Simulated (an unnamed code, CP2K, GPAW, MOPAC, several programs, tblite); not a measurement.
# KH (NiAs type) from semi-empirical methods to plane-wave DFT

KH, NiAs type, relaxed with r2SCAN in the unnamed code, was computed with several methods. It is hexagonal, P6_3/mmc (No. 194); conventional cell a = 3.896 Å, c = 6.864 Å, 22.56 Å³ an atom. K has 6 H at 2.83 Å; H has 6 K at 2.83 Å. The cell comes from a prototype generator: it can be a known phase or a hypothetical one. Spin polarisation is off.

Space group P6_3/mmc (No. 194). a = 3.896 Å, b = 3.896 Å, c = 6.864 Å, α = 90.00°, β = 90.00°, γ = 120.00°
```csv
atom,site,symmetry,x,y,z
K,2a,-3m.,0.0000,0.0000,0.0000
H,2c,-6m2,0.3333,0.6667,0.2500
```

Gaps and times are for a single point on this cell; volume and bulk modulus come from each method's own relaxation or energy curve at fixed shape, which is too stiff where a cell has free coordinates or axes. Times are rough, from shared hosts (Arm Neoverse V1), and each method has its own mesh and cell size. A double dagger marks a value from a curve with shape and coordinates held. GFN1-xTB (tblite): levels, charges or heat of formation failed a check of plausibility, so no values are given. PM6 (MOPAC), PM7 (MOPAC), GFN1-xTB (tblite), GFN2-xTB (tblite) treat a cluster of cells at its zone centre, which samples few k points: where these miss a band edge, the gap comes out too large for that reason alone. Gaps from k meshes are read at a limited set of points (mesh, symmetry points, PBE's band edges), so each method's own least gap may be somewhat smaller. xTB and the PM methods were fitted mostly to molecules, and can miss a solid's gap by electronvolts. Minimal bases can be far off for gaps. GLLB-SC's gap includes the derivative discontinuity. d marks a direct gap, i an indirect one (no mark: not told apart), a dash a value that wasn't computed or didn't pass its checks.

```
                              method              kind  gap (eV)  own volume (Å³/atom)  bulk modulus (GPa)  atoms computed  processor time
light PBE (260 eV and a coarse mesh)  light plane-wave    3.43 i                     –                   –               4           1.1 s
                         PM6 (MOPAC)    semi-empirical      6.96                     –                   –              72               –
                         PM7 (MOPAC)    semi-empirical      6.80                21.73‡                   –              72               –
                   GFN1-xTB (tblite)     tight binding         –                     –                   –              72               –
                   GFN2-xTB (tblite)     tight binding      4.88                     –                   –              72               –
                                 PBE         semilocal    3.43 i                 23.15                   –               4           4.8 s
                      PBE/SZV (CP2K)       small basis    0.45 i                24.06‡                   –               4               –
                              r2SCAN         semilocal    3.91 i                 22.56                   –               4            13 s
                     PBE/DZVP (CP2K)       small basis    3.29 i                21.58‡                   –               4               –
                      GLLB-SC (GPAW)   model potential      7.67                     –                   –               4               –
              PBE/single zeta (GPAW)       small basis    3.54 i                     –                   –               4               –
```

Against r2SCAN (3.91 eV) and with closed or daggered gaps left aside, the nearest gap at the points sampled is that of PBE/single zeta (GPAW) (-0.37 eV) and the farthest that of GLLB-SC (GPAW) (+3.76 eV). r2SCAN is only a yardstick of convenience: semilocal gaps usually lie below measured ones, which GLLB-SC and hybrids aim to mend.

Volumes against r2SCAN's: PBE +2.6 %.
